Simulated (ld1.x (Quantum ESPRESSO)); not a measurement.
**Pseudopotential generation for Os: ultrasoft, PBE**

Aim: build the potential from the settings below, then test how well it stands in for the atom: other configurations, scattering, ghost states and the plane-wave cutoff that it needs.

Program: ld1.x (Quantum ESPRESSO) 7.5. Reference atom: PBE, scalar-relativistic, spherical and spin-unpolarised. All values are calculated.

**1. Starting point**

Typed settings, in words:

- element: osmium (Os, Z = 76)
- type: ultrasoft
- frozen core: [Kr] 4d10 4f14
- valence charge: 16
- reference configuration: 5s2 5p6 5d6 6s2 6p0
- partial waves: 5s (bound): rcut 1.30, rcutus 1.70 bohr; 6s (bound): rcut 1.30, rcutus 1.70 bohr; 5p (bound): rcut 1.65, rcutus 1.85 bohr; 6p (bound, empty): rcut 1.65, rcutus 1.85 bohr; 5d (bound): rcut 1.35, rcutus 1.45 bohr; 5d channel at 0.05 Ry: rcut 1.35, rcutus 1.45 bohr
- local potential: all-electron potential smoothed inside 1.75 bohr (lloc = -2)
- core correction: not asked for
- augmentation charge: built from norm-conserving waves at rcut, not smoothed further

The nodes and maxima of the atom's own shells, from an earlier all-electron run, set the scale for the radii.

All-electron outer shells of the reference configuration (PBE, scalar-relativistic, ld1.x):

```json
{"shell": "4d", "level (eV)": "-272.86", "outermost node (bohr)": "0.21", "outermost maximum (bohr)": "0.44"}
{"shell": "5s", "level (eV)": "-91.55", "outermost node (bohr)": "0.51", "outermost maximum (bohr)": "0.91"}
{"shell": "4f", "level (eV)": "-51.98", "outermost node (bohr)": "–", "outermost maximum (bohr)": "0.40"}
{"shell": "5p", "level (eV)": "-50.84", "outermost node (bohr)": "0.55", "outermost maximum (bohr)": "1.03"}
{"shell": "5d", "level (eV)": "-6.25", "outermost node (bohr)": "0.60", "outermost maximum (bohr)": "1.36"}
{"shell": "6s", "level (eV)": "-6.15", "outermost node (bohr)": "1.20", "outermost maximum (bohr)": "2.48"}
{"shell": "6p", "level (eV)": "-1.27", "outermost node (bohr)": "1.44", "outermost maximum (bohr)": "3.56"}
```

**2. The generation run**

Input file Os.in:

```
 &input
   title='Os', zed=76., rel=1, dft='PBE', iswitch=3,
   config='[Xe] 4f14 5d6 6s2 6p0',
   nld=3, rlderiv=2.00, eminld=-9.0, emaxld=5.0, deld=0.04
 /
 &inputp
   pseudotype=3, tm=.true., lloc=-2, rcloc=1.75,
   nlcc=.false.,
   file_pseudopw='Os.UPF', file_wfcaegen='ae.wfc', file_wfcncgen='nc.wfc', file_beta='beta', file_chi='chi', file_wfcusgen='us.wfc'
 /
6
5S  1  0   2.00   0.00  1.30  1.70  0.0
6S  2  0   2.00   0.00  1.30  1.70  0.0
5P  2  1   6.00   0.00  1.65  1.85  0.0
6P  3  1   0.00   0.00  1.65  1.85  0.0
5D  3  2   6.00   0.00  1.35  1.45  0.0
5D  3  2   0.00   0.05  1.35  1.45  0.0
 &test
   configts(1)='5s2 5p6 5d6 6s2 6p0'
 /
```

Launch:

```
$ ld1.x < Os.in > Os.out
```

Output in Os.out (without the banner and most projector matrices):

```text
     Program LD1 v.7.5
     --------------------------- All-electron run ----------------------------

     Os
     scalar relativistic calculation

     atomic number is 76.00
     dft =PBE   lsd =0 sic =0 latt =0  beta=0.20 tr2=1.0E-14
     Exchange-correlation= PBE
                           (   1   4   3   4   0   0   0)
     mesh =1275 r(mesh) =  98.91557 a.u. xmin = -7.00 dx = 0.01250
     1 Ry =  13.60569312 eV, c = 137.03599908

     n l     nl                  e(Ry)          e(Ha)          e(eV)
     1 0     1S 1( 2.00)     -5430.1462     -2715.0731    -73880.9027
     2 0     2S 1( 2.00)      -945.6987      -472.8494    -12866.8869
     2 1     2P 1( 6.00)      -823.3600      -411.6800    -11202.3830
     3 0     3S 1( 2.00)      -220.0785      -110.0393     -2994.3208
     3 1     3P 1( 6.00)      -184.1637       -92.0819     -2505.6750
     4 0     4S 1( 2.00)       -46.4449       -23.2225      -631.9155
     4 1     4P 1( 6.00)       -34.6678       -17.3339      -471.6795
     3 2     3D 1(10.00)      -144.0773       -72.0387     -1960.2717
     5 0     5S 1( 2.00)        -6.7289        -3.3645       -91.5514
     5 1     5P 1( 6.00)        -3.7366        -1.8683       -50.8392
     4 2     4D 1(10.00)       -20.0549       -10.0275      -272.8609
     4 3     4F 1(14.00)        -3.8204        -1.9102       -51.9789
     5 2     5D 1( 6.00)        -0.4597        -0.2299        -6.2549
     6 0     6S 1( 2.00)        -0.4518        -0.2259        -6.1465
     6 1     6P 1( 0.00)        -0.0933        -0.0466        -1.2693

     final scf error:  2.4E-15 reached in  25 iterations

     Etot =  -34507.716204 Ry,  -17253.858102 Ha, -469501.397054 eV

     Ekin =   38256.971299 Ry,   19128.485650 Ha,  520512.611316 eV
     Encl =  -85532.524044 Ry,  -42766.262022 Ha,-1163729.274172 eV
     Eh   =   13444.156886 Ry,    6722.078443 Ha,  182917.072883 eV
     Exc  =    -676.320346 Ry,    -338.160173 Ha,   -9201.807080 eV

     normalization and overlap integrals

     s(1S/1S) =  1.000000  <r> =   0.0177  <r2> =    0.0004  r(max) =   0.0110
     s(2S/2S) =  1.000000  <r> =   0.0749  <r2> =    0.0066  r(max) =   0.0636
     s(2P/2P) =  1.000000  <r> =   0.0673  <r2> =    0.0055  r(max) =   0.0520
     s(3S/3S) =  1.000000  <r> =   0.1939  <r2> =    0.0430  r(max) =   0.1794
     s(3P/3P) =  1.000000  <r> =   0.1945  <r2> =    0.0439  r(max) =   0.1772
     s(4S/4S) =  1.000000  <r> =   0.4318  <r2> =    0.2104  r(max) =   0.4042
     s(4P/4P) =  1.000000  <r> =   0.4594  <r2> =    0.2400  r(max) =   0.4250
     s(3D/3D) =  1.000000  <r> =   0.1762  <r2> =    0.0364  r(max) =   0.1450
     s(5S/5S) =  1.000000  <r> =   1.0059  <r2> =    1.1360  r(max) =   0.9110
     s(5P/5P) =  1.000000  <r> =   1.1696  <r2> =    1.5498  r(max) =   1.0323
     s(4D/4D) =  1.000000  <r> =   0.4890  <r2> =    0.2767  r(max) =   0.4357
     s(4F/4F) =  1.000000  <r> =   0.5565  <r2> =    0.3822  r(max) =   0.4042
     s(5D/5D) =  1.000000  <r> =   1.8168  <r2> =    3.9997  r(max) =   1.3590
     s(6S/6S) =  1.000000  <r> =   2.9803  <r2> =   10.1824  r(max) =   2.4763
     s(6P/6P) =  1.000000  <r> =   4.6965  <r2> =   26.2011  r(max) =   3.5582

     ------------------------ End of All-electron run ------------------------

     --------------------- Generating US pseudopotential ---------------------

      Generating local potential from pseudized AE potential:
      Matching radius rcloc =   1.7500
      Enforcing V''(0)=0 (lloc=-2)

      Local pseudo, rcloc= 1.767 Estimated cut-off energy=    10.41 Ry

      Wfc   5S  rcut= 1.309  Using Troullier-Martins method
      Wfc-us  5S rcutus= 1.681  Estimated cut-off energy=    19.87 Ry

      Wfc   6S  rcut= 1.309  Using Troullier-Martins method
      Wfc-us  6S rcutus= 1.681  Estimated cut-off energy=    40.12 Ry

      Wfc   5P  rcut= 1.639  Using Troullier-Martins method
      Wfc-us  5P rcutus= 1.858  Estimated cut-off energy=    24.90 Ry

      Wfc   6P  rcut= 1.639  Using Troullier-Martins method
      Wfc-us  6P rcutus= 1.858  Estimated cut-off energy=    45.91 Ry

      Wfc   5D  rcut= 1.342  Using Troullier-Martins method
      Wfc-us  5D rcutus= 1.447  Estimated cut-off energy=    53.39 Ry

      Wfc   5D  rcut= 1.342  Using Troullier-Martins method
      Wfc-us  5D rcutus= 1.447  Estimated cut-off energy=    54.36 Ry

     ------------------- End of pseudopotential generation -------------------

     [... the all-electron block is printed once more ...]


     Computing logarithmic derivative in   1.98980
     Computing logarithmic derivative in   1.98980
     Computing the partial wave expansion
     R is outside the sphere for l=    0 j= 0.00
     R is outside the sphere for l=    0 j= 0.00
     R is outside the sphere for l=    1 j= 0.00
     R is outside the sphere for l=    1 j= 0.00
     R is outside the sphere for l=    2 j= 0.00
     R is outside the sphere for l=    2 j= 0.00

     ---------------------- Testing the pseudopotential ----------------------

     Os
     scalar relativistic calculation

     atomic number is 76.00   valence charge is 16.00
     dft =PBE   lsd =0 sic =0 latt =0  beta=0.20 tr2=1.0E-14
     mesh =1275 r(mesh) =  98.91557 xmin = -7.00 dx = 0.01250

     n l     nl             e AE (Ry)        e PS (Ry)    De AE-PS (Ry)
     1 0     5S   1( 2.00)       -6.72891       -6.84653        0.11762  !
     2 1     5P   1( 6.00)       -3.73661       -3.85122        0.11461  !
     3 2     5D   1( 6.00)       -0.45972       -0.55815        0.09842  !
     2 0     6S   1( 2.00)       -0.45176       -0.36006       -0.09171  !
     3 1     6P   1( 0.00)       -0.09329       -0.08260       -0.01069  !

     eps = 7.3E-15  iter = 46

     Etot =  -34507.716204 Ry,  -17253.858102 Ha, -469501.397054 eV
     Etotps =  -182.635318 Ry,     -91.317659 Ha,   -2484.880095 eV

     Ekin =      62.014281 Ry,      31.007140 Ha,     843.747275 eV
     Encl =    -343.402558 Ry,    -171.701279 Ha,   -4672.229823 eV
     Ehrt =     147.257612 Ry,      73.628806 Ha,    2003.541874 eV
     Ecxc =     -18.266234 Ry,      -9.133117 Ha,    -248.524770 eV
     Epseu=     -30.238419 Ry,     -15.119210 Ha,    -411.414650 eV

     ---------------------- End of pseudopotential test ----------------------
```

It took 1.6 s on 1 thread of Neoverse-V1, shared host. (Generation and the later configuration tests together.)

Partial waves on a coarse radial grid (AE all-electron, PS pseudo):

```
r (bohr)    5d AE   5d PS    5s AE   5s PS
   0.093   0.2339  0.0019   0.1136  0.2716
   0.185   0.0709  0.0143   0.2765  0.5283
   0.278  -0.2525  0.0461  -0.4643  0.7645
   0.370  -0.3693  0.1010  -0.6310  0.9656
   0.463  -0.2871  0.1798  -0.2611  1.1284
   0.555  -0.1049  0.2762   0.2600  1.2445
   0.648   0.1058  0.3838   0.7111  1.3146
   0.740   0.3001  0.4904   1.0067  1.3379
   0.833   0.4647  0.5889   1.1573  1.3184
   0.925   0.5914  0.6700   1.1917  1.2624
   1.018   0.6847  0.7316   1.1480  1.1761
   1.110   0.7468  0.7722   1.0579  1.0699
   1.203   0.7844  0.7955   0.9435  0.9502
   1.295   0.8018  0.8049   0.8230  0.8278
   1.388   0.8040  0.8042   0.7042  0.7073
   1.480   0.7948  0.7948   0.5953  0.5968
   1.573   0.7770  0.7770   0.4970  0.4973
   1.665   0.7536  0.7536   0.4122  0.4122
   1.758   0.7260  0.7260   0.3388  0.3388
   1.850   0.6962  0.6962   0.2775  0.2775
   1.943   0.6647  0.6647   0.2257  0.2257
   2.035   0.6329  0.6329   0.1833  0.1833
   2.128   0.6008  0.6008   0.1480  0.1480
   2.220   0.5695  0.5695   0.1195  0.1195
   2.313   0.5386  0.5386   0.0960  0.0960
   2.405   0.5089  0.5089   0.0772  0.0772
```

**3. Testing the new file in other configurations**

Input file Os.test.in:

```
 &input
   title='Os', zed=76., rel=1, dft='PBE', iswitch=2,
   config='[Xe] 4f14 5d6 6s2 6p0'
 /
 &test
   file_pseudo='Os.UPF', nconf=8,
   configts(1)='5s2 5p6 5d6 6s2 6p0',
   configts(2)='5s2 5p6 5d6 6s1 6p0',
   configts(3)='5s2 5p6 5d6 6s0 6p0',
   configts(4)='5s2 5p6 5d5 6s0 6p0',
   configts(5)='5s2 5p6 5d5 6s2 6p1',
   configts(6)='5s2 5p6 5d7 6s0 6p0',
   configts(7)='5s2 5p5 5d6 6s2 6p0',
   configts(8)='5s2 5p6 5d6 6s0 6p1'
 /
```

Launch:

```
$ ld1.x < Os.test.in > Os.test.out
```

Os.test.out, the pseudopotential blocks (excerpt; [...] marks lines left out):

```text
     ---------------------- Testing the pseudopotential ----------------------

     Os
     scalar relativistic calculation

     atomic number is 76.00   valence charge is 16.00
     dft =PBE   lsd =0 sic =0 latt =0  beta=0.20 tr2=1.0E-14
     mesh =1275 r(mesh) =  98.91557 xmin = -7.00 dx = 0.01250

     n l     nl             e AE (Ry)        e PS (Ry)    De AE-PS (Ry)
     1 0     5S   1( 2.00)       -6.72891       -6.84653        0.11762  !
     2 1     5P   1( 6.00)       -3.73661       -3.85122        0.11461  !
     3 2     5D   1( 6.00)       -0.45972       -0.55815        0.09842  !
     2 0     6S   1( 2.00)       -0.45176       -0.36006       -0.09171  !
     3 1     6P   1( 0.00)       -0.09329       -0.08260       -0.01069  !

     eps = 7.3E-15  iter = 46

     Etot =  -34507.716204 Ry,  -17253.858102 Ha, -469501.397053 eV
     Etotps =  -182.635318 Ry,     -91.317659 Ha,   -2484.880095 eV

     Ekin =      62.014281 Ry,      31.007140 Ha,     843.747275 eV
     Encl =    -343.402558 Ry,    -171.701279 Ha,   -4672.229823 eV
     Ehrt =     147.257612 Ry,      73.628806 Ha,    2003.541874 eV
     Ecxc =     -18.266234 Ry,      -9.133117 Ha,    -248.524770 eV
     Epseu=     -30.238419 Ry,     -15.119210 Ha,    -411.414650 eV

     ---------------------- End of pseudopotential test ----------------------

     ---------------------- Testing the pseudopotential ----------------------

     Os
     [...]
     n l     nl             e AE (Ry)        e PS (Ry)    De AE-PS (Ry)
     1 0     5S   1( 2.00)       -7.32049       -7.38815        0.06765  !
     2 1     5P   1( 6.00)       -4.33036       -4.39304        0.06268  !
     3 2     5D   1( 6.00)       -1.03916       -1.08950        0.05034  !
     2 0     6S   1( 1.00)       -0.96585       -0.80958       -0.15627  !
     3 1     6P   1( 0.00)       -0.52175       -0.45778       -0.06397  !

     eps = 5.8E-15  iter = 54

     Etot =  -34507.012330 Ry,  -17253.506165 Ha, -469491.820349 eV
     Etotps =  -182.054355 Ry,     -91.027177 Ha,   -2476.975685 eV
     dEtot_ae =       0.703875 Ry
     dEtot_ps =       0.580963 Ry,   Delta E=       0.122911 Ry

     [...]
     ---------------------- End of pseudopotential test ----------------------
```

6 tests gave no usable energy difference (5s2 5p6 5d6 6s0 6p0; 5s2 5p6 5d5 6s0 6p0; 5s2 5p6 5d5 6s2 6p1; 5s2 5p6 5d7 6s0 6p0; others); the test run stopped with "negative rho".

Excitation and ionisation energies from 5s2 5p6 5d6 6s2 6p0, with the error of the potential.

| valence configuration | charge | ΔE all-electron (eV) | error AE − PS (meV) |
| --- | --- | --- | --- |
| 5s2 5p6 5d6 6s1 6p0 | +1 | 9.577 | +1672 |

**4. Scattering by logarithmic derivatives**

Taken from the files of the generation run. The phase is arctan(r·u′/u) with u = r·R, unwrapped, with energies in Ry. A pole is an energy at which the radial function vanishes at the test radius. The pseudo phase is shifted by a multiple of π to meet the all-electron one at the reference energy. Levels narrower than the energy grid can be missing from the poles. The last column is the largest difference on the grid between −1 and +1 Ry.

| channel | radius (bohr) | reference (Ry) | poles AE | poles PS | window around the reference with phases within 0.05 rad (Ry) | largest difference near zero (rad) |
| --- | --- | --- | --- | --- | --- | --- |
| s | 1.99 | -0.45 | -6.53 | -6.64, -2.15 | not even at the reference energy | 1.034 |
| p | 1.99 | -0.09 | -3.22 | -3.29, -0.71 | not even at the reference energy | 0.932 |
| d | 1.99 | -0.46 | 1.23 | 1.11 | not even at the reference energy | 0.248 |

Phases (rad) along the scan:

```
E (Ry)    s AE    s PS    d AE    d PS
 -9.00   1.358   4.498   1.397   1.395
 -8.52   1.341   4.480   1.391   1.390
 -8.04   1.314   4.450   1.385   1.384
 -7.56   1.256   4.375   1.378   1.377
 -7.08   0.939   3.564   1.371   1.369
 -6.60  -1.523   1.549   1.363   1.360
 -6.12  -1.686   1.443   1.353   1.350
 -5.64  -1.735   1.403   1.342   1.339
 -5.16  -1.764   1.376   1.328   1.325
 -4.68  -1.788   1.353   1.312   1.308
 -4.20  -1.810   1.331   1.293   1.288
 -3.72  -1.834   1.304   1.268   1.261
 -3.24  -1.861   1.266   1.234   1.224
 -2.76  -1.892   1.187   1.186   1.172
 -2.28  -1.932  -0.862   1.112   1.089
 -1.80  -1.983  -1.793   0.981   0.934
 -1.32  -2.053  -1.875   0.690   0.571
 -0.84  -2.155  -1.935  -0.065  -0.313
 -0.36  -2.316  -2.001  -0.943  -1.062
  0.12  -2.586  -2.082  -1.303  -1.351
  0.60  -3.030  -2.195  -1.461  -1.486
  1.08  -3.568  -2.361  -1.550  -1.566
  1.56  -3.972  -2.618  -1.610  -1.623
  2.04  -4.213  -2.999  -1.658  -1.668
  2.52  -4.357  -3.448  -1.699  -1.709
  3.00  -4.452  -3.822  -1.740  -1.750
  3.48  -4.517  -4.072  -1.782  -1.794
  3.96  -4.565  -4.233  -1.831  -1.845
  4.44  -4.603  -4.340  -1.893  -1.911
  4.92  -4.633  -4.416  -1.976  -2.002
```

**5. Cutoff and ghost test in a Bessel basis**

This step uses the generator's waves and projectors in a separate script. Basis: spherical Bessel functions vanishing at 20 bohr, q² up to the cutoff; potential fixed at the reference.

Even at 400 Ry an occupied level stays 1234 mRy from its reference, so no cutoffs are read; the levels have long settled, so the basis size isn't the cause: the level found isn't the valence state, or the test fails for this file. The basis also finds an s level at -0.99 Ry, a p level at -0.22 Ry, below the valence levels, which may be a ghost. The ghost test is not conclusive.

**6. What came out**

```
                                                quantity                                                  value
                                                 cutoffs                                         not determined
                                            bound ghosts                                         not determined
                       largest miss of a reference level                                          1600 meV (5s)
                            largest test error (AE − PS)  +1672 meV, for 5s2 5p6 5d6 6s1 6p0 (6 tests unsolved)
largest phase difference near zero energy, channels read                                              1.034 rad
         lowest eigenvalue of the overlap (Bessel basis)                                              0.109 (s)
```

**Reading.** Already in the reference configuration the 5s level is off by 1600 meV. The worst unpolarised test, 5s2 5p6 5d6 6s1 6p0, is off by 1672 meV on 9.6 eV; by total energies transferability rates as poor. The test run broke off, so later configurations gave nothing; the verdict rests on few tests. Even at 400 Ry an occupied level stays 1234 mRy from its reference, so no cutoffs are read; the levels have long settled, so the basis size isn't the cause: the level found isn't the valence state, or the test fails for this file. The basis also finds an s level at -0.99 Ry, a p level at -0.22 Ry, below the valence levels, which may be a ghost. Ghosts could not be judged. Of the channels read, s scatters worst near zero energy, by up to 1.03 rad. The pseudo curves have poles with no partner nearby in the atom's: s at -2.15 Ry, p at -0.71 Ry. These are tests on the free atom; a crystal test is still owed.
